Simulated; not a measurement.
# Zr3AlN: a trial structure relaxed, part 2 of 2

The task: take a trial cell of Zr3AlN to zero force and stress.

DFT PBE, scalar-relativistic, plane waves, PAW. The steps go on from the part before.

**5. Relaxation on the finer mesh**

The end of the coarse run is made exact in the group found at a tolerance of 0.06 Å and reduced to its primitive cell.

File input.yaml:

```yaml
crystal:
  lattice:
    - [4.4608979466, 0.0, 0.0]
    - [0.0, 4.4608979466, 0.0]
    - [0.0, 0.0, 4.4608979466]
  atoms:
    - { symbol: Zr, position: [0.0, 0.5, 0.0] }
    - { symbol: Zr, position: [0.0, 0.0, 0.5] }
    - { symbol: Zr, position: [0.5, 0.0, 0.0] }
    - { symbol: Al, position: [0.5, 0.5, 0.5] }
    - { symbol: "N", position: [0.0, 0.0, 0.0] }
basis:
  ecutwfc: 420
kpoints:
  mp_grid: { grid: [8, 8, 8] }
hamiltonian:
  xc: pbe
scf:
  occupations: { method: gaussian, width: 0.1 }
output:
  forces: true
  stress: true
  eigenvalues: true
  write_density: true
  write_potential: true
  elf: true
  volumetric_format: npy
relax:
  adjacent_minimum: "off"
  f_tol: 0.01
  max_steps: 80
  cell: { stress_tol: 0.05 }
```

Launch:

```bash
dft run input.yaml --threads 1 --pin off --max-ram 2560MiB --backend cpu --events-out ev --progress --plain --runs-dir out
```

The log of the run:

```text
Warning: RAYON_NUM_THREADS=1 ignored (pool sized by the plan → 1); use --threads N
Engine: dft, x86_64-unknown-linux-gnu
Pseudopotentials: kind: paw
Pseudopotential: Zr, paw, valence charge 12, recommended cutoff 420 eV (normal), Zr.paw
Pseudopotential: Al, paw, valence charge 3, recommended cutoff 420 eV (normal), Al.paw
Pseudopotential: N, paw, valence charge 5, recommended cutoff 420 eV (normal), N.paw
Functional definition: PBE
  parameter kappa = 0.804
  parameter beta = 0.06672455060314922
  exchange = pbe_x(kappa = kappa, mu = beta*pi^2/3)
  correlation = pbe_c(beta = beta)
Crystal: 5 atoms, lattice volume = 88.770 Å³
Basis set: ecut = 420 eV, 1743 PW (Γ), exchange–correlation on 60×60×60 points (8 copies of the dense FFT grid, shifted against one another)
Bands: 27, of which v1, the nominal top of the filled ones, is band 22 counted from 1 (21 counted from 0)
Symmetry: 48 space group operations
Space group: Pm-3m (ITA 221), of the structure as read, at distance tolerance 4.5e-5 Å
k-points: 35 of 512
Non-local potential: Zr, projectors of the file, l = 0: 3, l = 1: 2, l = 2: 2, l = 3: 2
Non-local potential: Al, projectors of the file, l = 0: 2, l = 1: 2, l = 2: 1
Non-local potential: N, projectors of the file, l = 0: 2, l = 1: 2, l = 2: 1
PAW form: soft (Blöchl's): semilocal exchange-correlation on the pseudo side does not see the compensation charge
PAW one-centre angular grid: Zr, 590 points (default); XC on 64 Gauss nodes
PAW one-centre angular grid: Al, 110 points (default); XC on 64 Gauss nodes
PAW one-centre angular grid: N, 110 points (default); XC on 64 Gauss nodes
Initial density: superposition of atomic densities (neutral atoms: chi_scale 0, normalization atom), corrected by the library's trained network
Initial wavefunctions: pseudopotential atomic-orbital guess
Functional: x = pbe(κ = 0.804, μ = 0.2195149727645171), c = pbe(β = 0.06672455060314922)
SCF iter   1: F=—  HF=-13477.428093 eV  |F-HF|=—  |Δ(HF+E_count)|=         —  Δρ=5.43e-3  dr2=4.71e-2  ethr=1.77e-3  ⟨swp⟩=5.0  Hψ=4055  notcnv=0
preconditioner: auto → Kerker (q_TF=auto, 2.427 Å⁻¹)  [metal: Δε(μ)=0.020 eV  Ē_g=5.676 eV  σ=0.100 eV  W_gap=0.11  n_scr=18 (ndim 8)  ℏωp=17.6 eV  f_vac=0.000  D(μ)=4.31/eV (n_scr^D=32)]
SCF iter   2: F=—  HF=-13477.418970 eV  |F-HF|=—  |Δ(HF+E_count)|=   9.12e-3  Δρ=1.91e-3  dr2=6.95e-3  ethr=1.07e-4  ⟨swp⟩=2.0  Hψ=1368  notcnv=0
SCF iter   3: F=—  HF=-13477.417717 eV  |F-HF|=—  |Δ(HF+E_count)|=   1.25e-3  Δρ=9.34e-4  dr2=2.12e-3  ethr=1.58e-5  ⟨swp⟩=2.1  Hψ=1103  notcnv=0
SCF iter   4: F=—  HF=-13477.417191 eV  |F-HF|=—  |Δ(HF+E_count)|=   5.26e-4  Δρ=2.63e-4  dr2=6.06e-5  ethr=4.81e-6  ⟨swp⟩=2.0  Hψ=1243  notcnv=0
SCF iter   5: F=—  HF=-13477.417637 eV  |F-HF|=—  |Δ(HF+E_count)|=   4.45e-4  Δρ=6.18e-5  dr2=3.33e-6  ethr=1.38e-7  ⟨swp⟩=2.1  Hψ=1658  notcnv=0
SCF iter   6: F=—  HF=-13477.417636 eV  |F-HF|=—  |Δ(HF+E_count)|=   1.35e-7  Δρ=1.69e-5  dr2=2.84e-7  ethr=7.57e-9  ⟨swp⟩=2.0  Hψ=1422  notcnv=0
SCF iter   7: F=-13477.417636 eV  HF=-13477.417636 eV  |F-HF|=5.55e-9  |Δ(HF+E_count)|=   5.01e-8  Δρ=3.06e-6  dr2=9.44e-9  ethr=2.27e-10  ⟨swp⟩=8.3  Hψ=5727  notcnv=0
the search or the solves at the SCF's close seem to have found levels that the self-consistency loop had missed (the run counts 1). By its estimate they hold under 1e-12 electrons; where the run keeps them, the occupations were computed again with them
SCF 1 converged in 7 iterations: F = -13477.417636 eV  dr2 = 9.44e-9
relax step   1: F+E_penalty+E_count = -13477.41763643 eV  Δ(F+E_penalty+E_count) = +0.000e0 eV  max|allowed force component| = 8.862e-30 eV/Å  Δτ_max = 0.0000 Å  P = +0.228 GPa  Ω = 88.770 Å³  (7 SCF iters, dr2 threshold 1.00e-7 eV, accepted)
Crystal: 5 atoms, lattice volume = 89.040 Å³
Initial density: handed on by an earlier stage of this run
Initial wavefunctions: those handed on with the density
iter 1 solved again at ethr=2.89e-7 eV; its pass at ethr=3.10e-3 eV (dr2=1.27e-4 eV) is discarded
SCF iter   1: F=—  HF=-13477.417011 eV  |F-HF|=—  |Δ(HF+E_count)|=         —  Δρ=3.06e-4  dr2=1.11e-4  ethr=2.89e-7  ⟨swp⟩=2.7  Hψ=4792  notcnv=0
preconditioner: auto → Kerker (q_TF=auto, 2.426 Å⁻¹)  [metal: Δε(μ)=0.039 eV  Ē_g=5.631 eV  σ=0.100 eV  W_gap=0.21  n_scr=18 (ndim 8)  ℏωp=17.6 eV  f_vac=0.000  D(μ)=4.08/eV (n_scr^D=32)]
SCF iter   2: F=—  HF=-13477.417452 eV  |F-HF|=—  |Δ(HF+E_count)|=   4.41e-4  Δρ=5.74e-5  dr2=3.89e-6  ethr=2.53e-7  ⟨swp⟩=2.0  Hψ=1193  notcnv=0
SCF iter   3: F=—  HF=-13477.417452 eV  |F-HF|=—  |Δ(HF+E_count)|=   7.48e-7  Δρ=2.92e-5  dr2=1.75e-6  ethr=8.84e-9  ⟨swp⟩=2.0  Hψ=1062  notcnv=0
SCF iter   4: F=—  HF=-13477.417451 eV  |F-HF|=—  |Δ(HF+E_count)|=   4.83e-7  Δρ=1.17e-5  dr2=2.85e-7  ethr=3.99e-9  ⟨swp⟩=2.0  Hψ=1151  notcnv=0
SCF iter   5: F=-13477.417451 eV  HF=-13477.417451 eV  |F-HF|=9.82e-9  |Δ(HF+E_count)|=   9.16e-8  Δρ=2.43e-6  dr2=1.23e-8  ethr=2.97e-10  ⟨swp⟩=7.3  Hψ=5393  notcnv=0
SCF 2 converged in 5 iterations: F = -13477.417451 eV  dr2 = 1.23e-8
relax step   2: F+E_penalty+E_count = -13477.41745093 eV  Δ(F+E_penalty+E_count) = +1.855e-4 eV  max|allowed force component| = 6.364e-29 eV/Å  Δτ_max = 0.0000 Å  P = -0.212 GPa  Ω = 89.040 Å³  energy of the carried Pulay correction = -1.984e-4 eV  (5 SCF iters, dr2 threshold 1.30e-7 eV, accepted)
Crystal: 5 atoms, lattice volume = 88.910 Å³
iter 1 solved again at ethr=5.45e-8 eV; its pass at ethr=3.10e-3 eV (dr2=2.40e-5 eV) is discarded
SCF iter   1: F=—  HF=-13477.417175 eV  |F-HF|=—  |Δ(HF+E_count)|=         —  Δρ=1.36e-4  dr2=2.10e-5  ethr=5.45e-8  ⟨swp⟩=2.1  Hψ=4499  notcnv=0
preconditioner: auto → Kerker (q_TF=auto, 2.426 Å⁻¹)  [metal: Δε(μ)=0.038 eV  Ē_g=5.639 eV  σ=0.100 eV  W_gap=0.21  n_scr=18 (ndim 8)  ℏωp=17.6 eV  f_vac=0.000  D(μ)=4.08/eV (n_scr^D=32)]
SCF iter   2: F=—  HF=-13477.417633 eV  |F-HF|=—  |Δ(HF+E_count)|=   4.58e-4  Δρ=2.22e-5  dr2=8.03e-7  ethr=4.78e-8  ⟨swp⟩=2.2  Hψ=1317  notcnv=0
SCF iter   3: F=—  HF=-13477.417633 eV  |F-HF|=—  |Δ(HF+E_count)|=   1.26e-7  Δρ=1.35e-5  dr2=3.44e-7  ethr=2.55e-10  ⟨swp⟩=7.3  Hψ=5415  notcnv=0
SCF iter   4: F=-13477.417633 eV  HF=-13477.417633 eV  |F-HF|=1.61e-9  |Δ(HF+E_count)|=   1.07e-7  Δρ=2.10e-6  dr2=3.52e-9  ethr=2.55e-10  ⟨swp⟩=5.8  Hψ=5625  notcnv=0
SCF 3 converged in 4 iterations: F = -13477.417633 eV  dr2 = 3.52e-9
relax step   3: F+E_penalty+E_count = -13477.41763281 eV  Δ(F+E_penalty+E_count) = -1.819e-4 eV  max|allowed force component| = 4.911e-30 eV/Å  Δτ_max = 0.0000 Å  P = -0.001 GPa  Ω = 88.910 Å³  energy of the carried Pulay correction = -1.029e-4 eV  (4 SCF iters, dr2 threshold 1.12e-7 eV, accepted)
Initial wavefunctions: pseudopotential atomic-orbital guess (no wavefunctions were taken with the density)
iter 1 solved again at ethr=9.83e-9 eV; its pass at ethr=3.10e-3 eV (dr2=4.33e-6 eV) is discarded
SCF iter   1: F=—  HF=-13477.417226 eV  |F-HF|=—  |Δ(HF+E_count)|=         —  Δρ=1.23e-5  dr2=7.56e-8  ethr=9.83e-9  ⟨swp⟩=3.3  Hψ=7011  notcnv=0
preconditioner: auto → Kerker (q_TF=auto, 2.426 Å⁻¹)  [metal: Δε(μ)=0.038 eV  Ē_g=5.638 eV  σ=0.100 eV  W_gap=0.21  n_scr=18 (ndim 8)  ℏωp=17.6 eV  f_vac=0.000  D(μ)=4.08/eV (n_scr^D=32)]
SCF iter   2: F=—  HF=-13477.417689 eV  |F-HF|=—  |Δ(HF+E_count)|=   4.63e-4  Δρ=8.15e-6  dr2=6.21e-8  ethr=1.72e-10  ⟨swp⟩=3.0  Hψ=1961  notcnv=0
SCF iter   3: F=—  HF=-13477.417689 eV  |F-HF|=—  |Δ(HF+E_count)|=   6.51e-9  Δρ=4.29e-6  dr2=1.56e-8  ethr=1.41e-10  ⟨swp⟩=2.0  Hψ=1106  notcnv=0
SCF iter   4: F=—  HF=-13477.417689 eV  |F-HF|=—  |Δ(HF+E_count)|=  7.28e-11  Δρ=1.70e-6  dr2=2.09e-9  ethr=3.54e-11  ⟨swp⟩=2.0  Hψ=1146  notcnv=0
SCF iter   5: F=—  HF=-13477.417689 eV  |F-HF|=—  |Δ(HF+E_count)|=  3.71e-10  Δρ=2.74e-7  dr2=7.48e-11  ethr=4.75e-12  ⟨swp⟩=2.0  Hψ=1232  notcnv=0
SCF iter   6: F=-13477.417689 eV  HF=-13477.417689 eV  |F-HF|=1.46e-11  |Δ(HF+E_count)|=  3.64e-12  Δρ=1.75e-7  dr2=2.40e-11  ethr=1.00e-12  ⟨swp⟩=5.1  Hψ=3747  notcnv=0
SCF 4 converged in 6 iterations: F = -13477.417689 eV  dr2 = 2.40e-11
relax step   4: F+E_penalty+E_count = -13477.41768868 eV  Δ(F+E_penalty+E_count) = -5.586e-5 eV  max|allowed force component| = 4.996e-30 eV/Å  Δτ_max = 0.0000 Å  P = +0.001 GPa  Ω = 88.910 Å³  stress off target by 1.01e-3 GPa  SCF on the basis re-selected at this cell (its energy is not comparable with the rows above)  (6 SCF iters)
basis re-selected at this cell: Δ(F+E_penalty+E_count) = -5.586e-5 eV, ΔP = +0.002 GPa vs the last step (what re-selecting the basis moved, of the pressure what is left beyond the Pulay correction that the steps carried, after the strain that the cell walked since its last selection, with what the two solves' SCF thresholds leave and, on support functions, any second-order correction that the steps lacked; it is no measure of the basis error at this ecutwfc). This SCF's stress stands 1.01e-3 GPa from its target on what of the cell is left free (relax.cell.stress_tol is 5.00e-2 GPa) and its largest allowed force component is 5.00e-30 eV/Å (relax.f_tol is 1.00e-2 eV/Å): within both
SCF converged after 6 iterations
Free energy (F): -13477.417689 eV
Harris-Foulkes:  -13477.417689 eV  (|F-HF|=1.46e-11)
Internal energy: -13477.397279 eV  (E = F + TS)
E sigma→0 (E₀):  -13477.407484 eV
Entropy (-TS):   -0.020409 eV (-4.082 meV/atom)
Fermi energy:    13.607441 eV
--- Per-component energies (eV) ---
  E_band       = -274.937298
  E_kinetic    = 1157.636954
  E_local      = -2505.111688  (includes V_loc(G=0)·N_el)
  E_nonlocal   = 294.275632
  E_hartree    = 861.441359
  E_xc         = -587.015669
  E_vxc        = -681.241997  (∫ρ·V_xc dr)
  E_paw        = -9456.381877  (= ΣΔE_a)
  E_vpaw       = -263.378964  (= ΣTr[D̂ρ^β])
  E_aug_tail   = 0.000166  (compensation charges beyond the density's cutoff)
  E_ewald      = -3242.242156
  E_smearing   = -0.020409  (= −TS)
  E_closure    = 0.000000  (closes the sum)
  Σ components = -13477.417689   (vs F -13477.417689, Δ=0.00e0)
--- Forces (eV/Å), atoms counted from 1 ---
  atom   1  Zr    -0.00000000     0.00000000     0.00000000
  atom   2  Zr     0.00000000     0.00000000    -0.00000000
  atom   3  Zr     0.00000000    -0.00000000    -0.00000000
  atom   4  Al     0.00000000    -0.00000000     0.00000000
  atom   5  N     -0.00000000     0.00000000    -0.00000000
  max |Σ_I F_I| component: 6.57e-30 eV/Å
--- Stress (GPa, compression-positive) ---
        0.001008      -0.000000       0.000000
       -0.000000       0.001008       0.000000
        0.000000       0.000000       0.001008
  P = ⅓ Tr σ = 0.0010 GPa (0.010 kbar)
--- Band table (eV; the first three rows and the last of 35) ---
  k-point 0: bands = ["-35.5248", "-35.3423", "-35.3423", "-13.9672", "-13.9672", "-13.9672", "-13.4222", "-13.4222", "-13.4222", "-13.1814", "-13.1814", "-13.1814", "-2.4296", "6.3419", "10.3040", "10.3040", "10.3040", "11.2033", "11.2033", "11.3529", "11.3529", "11.3529", "14.4600", "14.4600", "14.4600", "15.3256", "15.3256"]
  k-point 1: bands = ["-35.5187", "-35.3484", "-35.3422", "-13.9509", "-13.9509", "-13.9466", "-13.4280", "-13.4280", "-13.4248", "-13.2218", "-13.1937", "-13.1937", "-2.3252", "6.4681", "9.8706", "10.1647", "10.1647", "11.0963", "11.3643", "11.4142", "11.4819", "11.4819", "14.1399", "14.2969", "14.2969", "15.1620", "15.7693"]
  k-point 2: bands = ["-35.5016", "-35.3655", "-35.3420", "-13.9070", "-13.9070", "-13.8851", "-13.4472", "-13.4472", "-13.4310", "-13.3305", "-13.2224", "-13.2224", "-2.0612", "6.8163", "9.0011", "9.9305", "9.9305", "10.6050", "11.5800", "11.6284", "11.6284", "11.8164", "13.8944", "14.3559", "14.3559", "14.7663", "16.4443"]
  k-point 34: bands = ["-35.4016", "-35.4016", "-35.4016", "-14.5732", "-13.8304", "-13.8304", "-13.8304", "-13.1803", "-13.1803", "-13.1750", "-13.1750", "-13.1750", "-0.1698", "6.9476", "6.9476", "6.9476", "7.7267", "12.3078", "12.3078", "12.3078", "13.0001", "13.0001", "13.0001", "13.9070", "13.9070", "13.9070", "16.1211"]
--- Relaxed structure (3 steps of the walk, 3 accepted, 1 SCFs on fresh bases) ---
  F+E_penalty+E_count = -13477.41768868 eV   max|allowed force component| = 4.996e-30 eV/Å   (the final SCF, on the basis selected at the relaxed cell)
  cell:  # Å, volume = 88.9101 Å³
    - [4.4632404569352015, 2.888899814473982e-34, -1.6049416203226965e-35]
    - [2.888899814473982e-34, 4.4632404569352015, 0.0]
    - [-1.6049416203226965e-35, 0.0, 4.4632404569352015]
  atoms:
    - { symbol: Zr, position: [-3.5977994557641784e-37, 0.5, 1.2648513714596628e-38] }
    - { symbol: Zr, position: [-4.1599556200610995e-37, 2.529702741675897e-37, 0.5] }
    - { symbol: Zr, position: [0.5, 2.3891637009697355e-37, -4.356710278054201e-38] }
    - { symbol: Al, position: [0.5, 0.5, 0.5] }
    - { symbol: N, position: [-6.4085802811100865e-37, 1.6864684954104373e-37, -2.951319865757559e-38] }
```

It took 16 s on 1 thread of Intel Xeon Platinum 8488C (Sapphire Rapids), shared host; peak memory 0.45 GiB.

Step by step:

| step | energy from step 1 (eV/cell) | largest force component (eV/Å) | pressure (GPa) | volume (Å³) |
| --- | --- | --- | --- | --- |
| 1 | 0.0000 | 0.0000 | 0.23 | 88.77 |
| 2 | 0.0002 | 0.0000 | -0.21 | 89.04 |
| 3 | 0.0000 | 0.0000 | 0.00 | 88.91 |
| 4 | -0.0001 | 0.0000 | 0.00 | 88.91 |

Step 1 is the start. Step 4 repeats the geometry before it on a plane-wave basis chosen anew for that cell, so its energy need not be comparable with the rows above.

|  | before | after | change |
| --- | --- | --- | --- |
| a (Å) | 4.461 | 4.463 | +0.1 % |
| b (Å) | 4.461 | 4.463 | +0.1 % |
| c (Å) | 4.461 | 4.463 | +0.1 % |
| volume (Å³/atom) | 17.75 | 17.78 | +0.2 % |
| shortest distance (Å) | 2.230 | 2.232 | +0.1 % |
| space group (0.01 Å) | Pm-3m | Pm-3m | same |

The run keeps the 48 symmetry operations of the start, so it could not have lowered the symmetry.

Density in a lattice plane of the grid's cell (edges 4.46 and 4.46 Å, at 0.000 of the third edge), which holds Zr and N.

Ten even steps from ' ' (0.12 e/Å³) to '@' (4.07 e/Å³):
```
%%%%**--::..  ..==##@@@@%%@@@@##==..  ..::--**%%
**++==::..    ..::++##@@@@@@##++::..    ..::==++
--::::..        ..::==++++++==::..        ..::::
......              ..::::::..              ....
..                                              
::::..                                      ..::
++++==::..                              ..::==++
@@@@##++::..                          ..::++##@@
%%@@@@##--..                          ..--##@@@@
##%%@@%%==..                          ..==%%@@%%
%%@@@@##--..                          ..--##@@@@
@@@@##++::..                          ..::++##@@
++++==::..                              ..::==++
::::..                                      ..::
..                                              
......              ..::::::..              ....
--::::..        ..::==++++++==::..        ..::::
**++==::..    ..::++##@@@@@@##++::..    ..::==++
%%%%**--::..  ..==##@@@@%%@@@@##==..  ..::--**%%
%%%%##==::....::==%%@@%%##%%@@%%==::....::==##%%
```
Columns run along the first of these edges and rows up along the second, over one cell in 24 and 20 even steps from the bottom left corner. Atoms in the plane (fractional): Zr at (1.00, 0.50), Zr at (0.50, 1.00), N at (1.00, 1.00).

ELF in the same plane.

Ten even steps from '0' (0.00) to '9' (0.80):
```
358995247985358974259985
899984236999899963248999
999864224789998742246899
665543212356665321234556
222222211122222111222222
554211122221112222111245
998742123333333332124789
899974223445554432247999
358995212456665421259985
027996212456665421269972
358995212456665421259985
899974223445554432247999
998742123333333332124789
554211122221112222111245
222222211122222111222222
665543212356665321234556
999864224789998742246899
899984236999899963248999
358995247985358974259985
027995248972027984259972
```
Columns run along the first of these edges and rows up along the second, over one cell in 24 and 20 even steps from the bottom left corner. Atoms in the plane (fractional): Zr at (1.00, 0.50), Zr at (0.50, 1.00), N at (1.00, 1.00).

Both are smooth fields of the valence electrons: close to the nuclei they are not physical.

The highest ELF values outside the cores: 0.82 in the shell around N, 0.7 Å from N; 0.69 beside Al, off the lines to its neighbours, 1.2 Å from Al; 0.68 in the shell around Al, 1.1 Å from Al.

**6. The same system, input altered**

File input.yaml:

```yaml
crystal:
  lattice:
    - [4.4632404569, 0.0, 0.0]
    - [0.0, 4.4632404569, 0.0]
    - [0.0, 0.0, 4.4632404569]
  atoms:
    - { symbol: Zr, position: [0.0, 0.5, 0.0] }
    - { symbol: Zr, position: [0.0, 0.0, 0.5] }
    - { symbol: Zr, position: [0.5, 0.0, 0.0] }
    - { symbol: Al, position: [0.5, 0.5, 0.5] }
    - { symbol: "N", position: [0.0, 0.0, 0.0] }
basis:
  ecutwfc: 420
kpoints:
  mp_grid: { grid: [1, 1, 1] }
hamiltonian:
  xc: pbe
scf:
  occupations: { method: gaussian, width: 0.1 }
  max_iter: 50
output:
  forces: true
  eigenvalues: true
  stress: true
```

Launch:

```bash
dft run input.yaml --threads 1 --pin off --max-ram 2560MiB --backend cpu --events-out ev --progress --plain --runs-dir out
```

The log of the run, cut to the lines that bear on the results:

```text
Warning: RAYON_NUM_THREADS=1 ignored (pool sized by the plan → 1); use --threads N
[...]
[... 5 set-up lines as earlier in the session ...]
[...]
Crystal: 5 atoms, lattice volume = 88.910 Å³
Basis set: ecut = 420 eV, 1743 PW (Γ), exchange–correlation on 60×60×60 points (8 copies of the dense FFT grid, shifted against one another)
Bands: 27, of which v1, the nominal top of the filled ones, is band 22 counted from 1 (21 counted from 0)
[... 2 set-up lines as earlier in the session ...]
k-points: 1
[...]
SCF iter   1: F=—  HF=-13476.023616 eV  |F-HF|=—  |Δ(HF+E_count)|=         —  Δρ=7.25e-2  dr2=1.18e1  ethr=1.77e-3  ⟨swp⟩=4.0  Hψ=103  notcnv=0
[...]
SCF iter  11: F=-13473.203852 eV  HF=-13473.203852 eV  |F-HF|=1.62e-8  |Δ(HF+E_count)|=   5.35e-9  Δρ=5.04e-6  dr2=2.40e-8  ethr=2.27e-10  ⟨swp⟩=4.0  Hψ=78  notcnv=0
[...]
SCF converged after 11 iterations
Free energy (F): -13473.203852 eV
[...]
E sigma→0 (E₀):  -13473.203852 eV
Fermi energy:    12.708362 eV
[...]
--- Forces (eV/Å), atoms counted from 1 ---
  atom   1  Zr    -0.00000000     0.00000000     0.00000000
  atom   2  Zr    -0.00000000    -0.00000000     0.00000000
  atom   3  Zr    -0.00000000    -0.00000000     0.00000000
  atom   4  Al     0.00000000     0.00000000     0.00000000
  atom   5  N     -0.00000000     0.00000000    -0.00000000
[...]
--- Stress (GPa, compression-positive) ---
       -4.308534      -0.000000      -0.000000
        0.000000      -4.308534       0.000000
        0.000000       0.000000      -4.308534
  P = ⅓ Tr σ = -4.3085 GPa (-43.085 kbar)
--- Band table (eV) ---
[... band rows left out ...]
```

It took 0.62 s on 1 thread of Intel Xeon Platinum 8488C (Sapphire Rapids), shared host; peak memory 0.35 GiB.

**7. Checking the result**

This run ends as converged. Convergence says nothing about whether the input makes sense.

The suspect setting: kpoints.mp_grid.grid is [1, 1, 1]. One k-point can't sample the Brillouin zone of so small a cell.

The way back: set kpoints.mp_grid.grid to [8, 8, 8].

| run | ending | energy change | pressure (GPa) | gap (eV) | force (eV/Å) | cycles | time |
| --- | --- | --- | --- | --- | --- | --- | --- |
| step 5 | converged | 0 | 0.0 | 0.00 | 0.00 | - | 16 s |
| altered | converged | +842.8 meV/atom | -4.3 | 1.61 | 0.00 | 11 | 0.62 s |

Changing the k-point mesh moves the energy by +842.8 meV/atom, and the pressure goes from 0.0 to -4.3 GPa and a gap of 1.61 eV opens on the mesh. Sampling errors of the energy have no fixed sign. A gap read on a mesh depends on which points the mesh holds, and a coarse mesh shifts the density too.

**8. Results**

The summary covers parts 1 to 2. Changes of volume or cell count from the first structure of part 1.

```
                                                              quantity                                                                      value
                                symmetry at the end (tolerance 0.05 Å)                                                space group Pm-3m (No. 221)
                                                     conventional cell  a = 4.463 Å, b = 4.463 Å, c = 4.463 Å, α = 90.00°, β = 90.00°, γ = 90.00°
                                                                volume                                                              17.78 Å³/atom
energy over the elements (uncorrected; H, N, O, F and Cl as molecules)                                                              -0.88 eV/atom
                                                       gap on the mesh                                                               none (metal)
```

**Reading.** The symmetry goes from space group R-3m (No. 166) to space group Pm-3m (No. 221), and the volume per atom grows by 8.1 % from the first guess. It lies below the elements, which doesn't yet make it stable: competing phases were not computed in this session. No finished test with a distortion of lower symmetry is shown, so the end may be a saddle point. Other magnetic orders were not searched.
